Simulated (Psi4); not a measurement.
**UHF/def2-SVP (density fitting, core potential, sweep point 7) run of CH3FISi (SMILES C[Si](F)I)**

Wanted: the energy of CH3FISi. 

The results are computed with Psi4 1.11.

### 1 The molecule

CH3FISi has 7 atoms, charge 0, and is taken as a doublet. As SMILES, `C[Si](F)I`. The coordinates come from a PBE0-D4/def2-TZVP relaxation.

Bond lengths: C1–Si2 1.865 Å, Si2–F3 1.603 Å, Si2–I4 2.449 Å, C1–H5 1.091 Å, C1–H6 1.094 Å, C1–H7 1.092 Å. Angles: C1–Si2–F3 107.6°, C1–Si2–I4 110.7°, F3–Si2–I4 108.1°, Si2–C1–H5 110.2°, Si2–C1–H6 109.4°, Si2–C1–H7 109.9°, H5–C1–H6 109.1°, H5–C1–H7 109.2°, H6–C1–H7 109.0°.

### 2 The energy at UHF/def2-SVP (density fitting, core potential, sweep point 7)

The input, ch3fisi.in:

```
memory 1.6 GB

molecule {
  0 2
  C      0.099900     0.868100    -0.070100
  Si     0.348000    -0.951000    -0.395700
  F      1.256700    -1.535600     0.788400
  I     -1.794600    -2.136900    -0.365700
  H     -0.550900     1.302300    -0.830400
  H     -0.360500     1.001300     0.912800
  H      1.062800     1.383900    -0.084900
  symmetry c1
}

set globals {
  basis     def2-SVP
  reference uhf
  scf_type  df
  guess     sapgau
}

energy("scf")
```

On the command line:

```
$ psi4 -i ch3fisi.in -o ch3fisi.out -n 1
```

ch3fisi.out:

```text
Psi4 1.11 release

   => Loading Basis Set <=

    Name: DEF2-SVP
    Role: ORBITAL
    Keyword: BASIS

    !!!  WARNING: ECP capability is in beta. Please check occupations closely.  !!!

         ---------------------------------------------------------
                                   SCF
                              UHF Reference
                        1 Threads,   1525 MiB Core
         ---------------------------------------------------------

  ==> Geometry <==

    Molecular point group: c1
    Full point group: C1

    Geometry (in Angstrom), charge = 0, multiplicity = 2:

       Center              X                  Y                   Z               Mass
    ------------   -----------------  -----------------  -----------------  -----------------
         C            1.120422884764     2.524125357011     0.159355065424    12.000000000000
         SI           1.368522884764     0.705025357011    -0.166244934576    27.976926534650
         F            2.277222884764     0.120425357011     1.017855065424    18.998403162730
         I           -0.774077115236    -0.480874642989    -0.136244934576   126.904471900000
         H            0.469622884764     2.958325357011    -0.600944934576     1.007825032230
         H            0.660022884764     2.657325357011     1.142255065424     1.007825032230
         H            2.083322884764     3.039925357011     0.144555065424     1.007825032230

  Running in c1 symmetry.

  Rotational constants: A =      0.21329  B =      0.04846  C =      0.04139 [cm^-1]
  Rotational constants: A =   6394.12357  B =   1452.86453  C =   1240.72829 [MHz]
  Nuclear repulsion =  242.576424680820480

  Charge       = 0
  Multiplicity = 2
  Electrons    = 57
  Nalpha       = 29
  Nbeta        = 28

  ==> Algorithm <==

[... 80 lines left out ...]
                           Total Energy        Delta E     RMS |[F,P]|
[... 2 lines left out ...]
   @DF-UHF iter   2:  -609.32213939255109   -2.21166e+02   2.25828e-01 ADIIS
[... 1 line left out ...]
   @DF-UHF iter   4:  -648.43019762888753    4.97669e+01   4.78523e-02 DIIS/ADIIS
[... 1 line left out ...]
   @DF-UHF iter   6:  -724.16736327982096   -4.31237e+00   9.28528e-03 DIIS/ADIIS
[... 1 line left out ...]
   @DF-UHF iter   8:  -724.49834140973485   -9.64796e-02   9.08841e-04 DIIS/ADIIS
[... 1 line left out ...]
   @DF-UHF iter  10:  -724.50901475505748   -1.76332e-03   1.35206e-04 DIIS/ADIIS
[... 1 line left out ...]
   @DF-UHF iter  12:  -724.50948973568188   -7.68027e-05   2.75507e-05 DIIS
[... 1 line left out ...]
   @DF-UHF iter  14:  -724.50951055977214   -2.03551e-06   2.88740e-06 DIIS
[... 1 line left out ...]
   @DF-UHF iter  16:  -724.50951073241606   -2.87281e-08   4.46339e-07 DIIS
[... 4 lines left out ...]
   @Spin Contamination Metric:   5.028917303E-03
[... 1 line left out ...]
   @S^2 Observed:                7.550289173E-01
[... 1 line left out ...]
   @S   Observed:                5.000000000E-01
[... 14 lines left out ...]
      30A      0.125216    31A      0.147553    32A      0.166952
      33A      0.231716    34A      0.240307    35A      0.258470
      36A      0.312244    37A      0.434651    38A      0.477633
[... 15 lines of this table left out ...]
      84A     19.177904    85A     19.188887    86A     19.367015
      87A     56.526613

    Beta Occupied:

       1A    -68.838880     2A    -26.286155     3A    -11.242276
       4A     -7.732448     5A     -6.201570     6A     -5.586202
       7A     -5.578360     8A     -5.578071     9A     -4.314846
[... 5 lines of this table left out ...]
      25A     -0.552297    26A     -0.440790    27A     -0.380876
      28A     -0.379325

    Beta Virtual:

      29A      0.032696    30A      0.150813    31A      0.169814
      32A      0.178932    33A      0.238137    34A      0.243788
      35A      0.281471    36A      0.328841    37A      0.460900
[... 16 lines of this table left out ...]
      86A     19.369136    87A     56.527013

    Final Occupation by Irrep:
              A
    DOCC [    28 ]
    SOCC [     1 ]
    NA   [    29 ]
    NB   [    28 ]

  @DF-UHF Final Energy:  -724.50951073241606

   => Energetics <=

    Nuclear Repulsion Energy =            242.5764246808204803
    One-Electron Energy =               -1594.0464815276204718
    Two-Electron Energy =                 626.9605461143838738
    Total Energy =                       -724.5095107324160608

  UHF NO Occupations:
  HONO-2 :   27  A 1.9996444
  HONO-1 :   28  A 1.9981265
  HONO-0 :   29  A 1.0000000
  LUNO+0 :   30  A 0.0018735
  LUNO+1 :   31  A 0.0003556
  LUNO+2 :   32  A 0.0001195
  LUNO+3 :   33  A 0.0000531

Computation Completed

Properties will be evaluated at   0.000000,   0.000000,   0.000000 [a0]

Properties computed using the SCF density matrix

 Multipole Moments:

 ------------------------------------------------------------------------------------
     Multipole            Electronic (a.u.)      Nuclear  (a.u.)        Total (a.u.)
 ------------------------------------------------------------------------------------

 L = 1.  Multiply by 2.5417464519 to convert [e a0] to [Debye]
 Dipole X            :        -56.9615421           57.1413580            0.1798159
 Dipole Y            :        -42.1064166           42.9584738            0.8520572
 Dipole Z            :         -9.9700155            9.5792839           -0.3907316
 Magnitude           :                                                    0.9544666

 ------------------------------------------------------------------------------------

	total time  =          2 seconds =       0.03 minutes

    Psi4 run time: 0:00:02.10
```

Wall time 3.3 s (1 thread of Intel Xeon Platinum 8488C (Sapphire Rapids), shared host); peak memory 0.3 GiB.

### 3 What came out

Level: UHF/def2-SVP (density fitting, core potential, sweep point 7).

| quantity | value |
| --- | --- |
| total energy | -724.50951 Eh |
| dipole moment | 2.43 D |
| HOMO energy (highest over α and β) | -9.19 eV |
| LUMO energy (lowest over α and β) | 0.89 eV |
| ⟨S²⟩ | 0.755 |
